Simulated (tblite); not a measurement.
**C3H4BrF (SMILES FC/C=C/Br): IPEA1-xTB**

What is the vertical ionisation energy of C3H4BrF at IPEA1-xTB? 

The calculation is run with tblite 0.8.0.

25 further runs of the same task are left out: 25 set aside as unsound or not needed.

### 1 Starting point

C3H4BrF has 9 atoms, charge 0, and is taken as a singlet. As SMILES, `FC/C=C/Br`. Geometry: relaxed at GFN2-xTB. This is one conformer, not always the lowest.

Bond lengths: F1–C2 1.369 Å, C2–C3 1.494 Å, C3–C4 1.321 Å, C4–Br5 1.886 Å, C2–H6 1.097 Å, C2–H7 1.097 Å, C3–H8 1.080 Å, C4–H9 1.078 Å. Some angles: F1–C2–C3 112.1°, C2–C3–C4 123.5°, C3–C4–Br5 122.5°, F1–C2–H6 107.0°, F1–C2–H7 107.0°, C3–C2–H6 110.7°, C3–C2–H7 110.7°, C2–C3–H8 114.7°, C4–C3–H8 121.9°, C3–C4–H9 123.7°.

### 2 Energy and gradient at IPEA1-xTB

xtb_job.py

```python
import json
import numpy as np
from ase import Atoms
from ase.units import Bohr
from tblite.ase import TBLite
from ase.units import Hartree
from ase.units import Debye

molecule = Atoms(["F", "C", "C", "C", "Br", "H", "H", "H", "H"], positions=Bohr * np.array([
    [0.894332, 1.047305, 3.262726],
    [1.816650, 1.096570, 0.845634],
    [0.060906, -0.142485, -0.986021],
    [-2.119139, -1.162427, -0.327187],
    [-4.296803, -2.715593, -2.683524],
    [2.106723, 3.088814, 0.348806],
    [3.648834, 0.125402, 0.876058],
    [0.712011, -0.146851, -2.920685],
    [-2.823478, -1.190754, 1.584176],
]))
start = molecule.get_positions()

molecule.calc = TBLite(method="IPEA1-xTB", charge=0, accuracy=0.1, spin_polarization=1.0)
print(f"Potential energy: {molecule.get_potential_energy() / Hartree:.6f} Eh")
print(f"Dipole: {np.linalg.norm(molecule.get_dipole_moment()) / Debye:.4f} D")
for a, q in zip(molecule, molecule.get_charges()):
    print(f"{a.symbol}{a.index + 1} {q:+.4f}")
print("Forces (eV/angstrom):")
for a, F in zip(molecule, molecule.get_forces()):
    print(f"{a.symbol:<2} {F[0]:11.6f} {F[1]:11.6f} {F[2]:11.6f}")
json.dump(dict(energy=molecule.get_potential_energy(), forces=molecule.get_forces().tolist(), dipole=molecule.get_dipole_moment().tolist(), charges=molecule.get_charges().tolist(),
               symbols=molecule.get_chemical_symbols(), start=start.tolist(), final=molecule.positions.tolist()), open("results.json", "w"))
```

Started as:

```console
$ python xtb_job.py
```

Standard output:

```text
------------------------------------------------------------
  cycle        total energy    energy error   density error
------------------------------------------------------------
      1     -18.69704553802  -1.8906750E+01   3.2218657E-01
      2     -18.73371469615  -3.6669158E-02   2.0591929E-01
      3     -18.65236659591   8.1348100E-02   9.8572985E-02
      4     -18.72861357735  -7.6246981E-02   4.2634429E-02
      5     -18.74724883112  -1.8635254E-02   4.2748685E-03
      6     -18.74735544179  -1.0661067E-04   1.4651766E-03
      7     -18.74737888702  -2.3445231E-05   2.8947214E-04
      8     -18.74737950817  -6.2114654E-07   5.0242100E-05
      9     -18.74737952580  -1.7636221E-08   1.4898278E-05
     10     -18.74737952620  -3.9826986E-10   3.8221187E-06
     11     -18.74737952621  -6.6080474E-12   9.4353664E-07
------------------------------------------------------------

 total:                                   0.006 sec
Potential energy: -18.747380 Eh
Dipole: 2.7153 D
F1 -0.2096
C2 +0.0874
C3 -0.0303
C4 -0.0033
Br5 -0.0650
H6 +0.0586
H7 +0.0586
H8 +0.0549
H9 +0.0486
Forces (eV/angstrom):
F    -0.176017   -0.056487    0.208447
C     0.305330    0.090642   -0.384665
C    -0.213026   -0.089640    0.145248
C    -0.039319    0.028071    0.271160
Br    0.099680    0.058316    0.034419
H     0.056369   -0.116987    0.021825
H    -0.069598    0.114957   -0.018053
H     0.100969    0.036747   -0.095869
H    -0.064388   -0.065620   -0.182512
```

Run time: 0.12 s. Hardware: 1 thread of Intel Xeon 6975P-C (Granite Rapids), shared host.

### 3 The doublet cation

calc.py

```python
import json
import numpy as np
from ase import Atoms
from ase.units import Bohr
from tblite.ase import TBLite
from ase.units import kcal, mol as mol_
from ase.units import Debye

atoms = Atoms(["F", "C", "C", "C", "Br", "H", "H", "H", "H"], positions=Bohr * np.array([
    [0.894332, 1.047305, 3.262726],
    [1.816650, 1.096570, 0.845634],
    [0.060906, -0.142485, -0.986021],
    [-2.119139, -1.162427, -0.327187],
    [-4.296803, -2.715593, -2.683524],
    [2.106723, 3.088814, 0.348806],
    [3.648834, 0.125402, 0.876058],
    [0.712011, -0.146851, -2.920685],
    [-2.823478, -1.190754, 1.584176],
]))
start = atoms.get_positions()

atoms.calc = TBLite(
    method="IPEA1-xTB",
    charge=1,
    multiplicity=2,
    accuracy=0.1,
    spin_polarization=1.0,
)
print(f"E: {atoms.get_potential_energy() / (kcal / mol_):.6f} kcal/mol")
print(f"Dipole: {np.linalg.norm(atoms.get_dipole_moment()) / Debye:.4f} D")
print("Charges:", np.round(atoms.get_charges(), 4))
print("Forces (eV/angstrom):")
for a, F in zip(atoms, atoms.get_forces()):
    print(f"{a.symbol:<2} {F[0]:11.6f} {F[1]:11.6f} {F[2]:11.6f}")
json.dump(dict(energy=atoms.get_potential_energy(), forces=atoms.get_forces().tolist(), dipole=atoms.get_dipole_moment().tolist(), charges=atoms.get_charges().tolist(),
               symbols=atoms.get_chemical_symbols(), start=start.tolist(), final=atoms.positions.tolist()), open("results.json", "w"))
```

Started as:

```console
$ python calc.py
```

Standard output:

```text
------------------------------------------------------------
  cycle        total energy    energy error   density error
------------------------------------------------------------
      1     -18.14353749814  -1.8353242E+01   3.3215109E-01
      2     -18.11176354724   3.1773951E-02   1.8862485E-01
      3     -17.82577522013   2.8598833E-01   2.5608222E-01
      4     -18.16367226170  -3.3789704E-01   8.0500380E-02
      5     -18.21106194246  -4.7389681E-02   3.1286050E-02
      6     -18.21872472190  -7.6627794E-03   5.2917505E-03
      7     -18.21868092741   4.3794491E-05   5.2380787E-03
      8     -18.21880867525  -1.2774784E-04   1.2390791E-03
      9     -18.21881451894  -5.8436933E-06   4.1548678E-04
     10     -18.21881518108  -6.6213779E-07   4.1385131E-04
     11     -18.21881574582  -5.6474357E-07   1.5396090E-04
     12     -18.21881585945  -1.1362950E-07   3.0464743E-05
     13     -18.21881586492  -5.4719358E-09   7.2805952E-06
     14     -18.21881586518  -2.5375613E-10   2.1309912E-06
     15     -18.21881586519  -1.2729373E-11   1.0886048E-06
------------------------------------------------------------

 total:                                   0.008 sec
E: -11432.479558 kcal/mol
Dipole: 3.0142 D
Charges: [-0.1306  0.1181  0.0809  0.117   0.1779  0.1658  0.1659  0.1517  0.1533]
Forces (eV/angstrom):
F     0.205432   -0.028571   -0.748796
C    -1.272142   -0.614306    0.265654
C     2.947497    1.515761   -0.088843
C    -2.821401   -1.374278    0.536382
Br    0.756182    0.505645    0.628147
H     0.183383   -0.088799   -0.140963
H     0.050486    0.157096   -0.183665
H     0.094973    0.021427   -0.163206
H    -0.144410   -0.093974   -0.104711
```

Run time: 0.12 s. Hardware: 1 thread of Intel Xeon 6975P-C (Granite Rapids), shared host.

### 4 Summary of results

Level: IPEA1-xTB.

| quantity | value |
| --- | --- |
| singlet C3H4BrF: total energy | -18.74738 Eh |
| singlet C3H4BrF: dipole moment | 2.72 D |
| singlet C3H4BrF: largest force on an atom | 0.499 eV/Å |
| doublet cation: total energy | -18.21882 Eh |
| doublet cation: largest force on an atom | 3.316 eV/Å |
| vertical ionisation energy (to the doublet cation) | 14.383 eV |

**Reading.** Removing an electron at fixed nuclei costs 14.38 eV (1388 kJ/mol). The largest force (singlet C3H4BrF) is 0.50 eV/Å: the shape isn't a stationary point for this species at this level. xTB total energies overstate such differences by several eV unless an empirical shift is taken off; none is applied here. Mulliken charges (doublet cation) run from -0.13 on F1 to +0.18 on Br5.
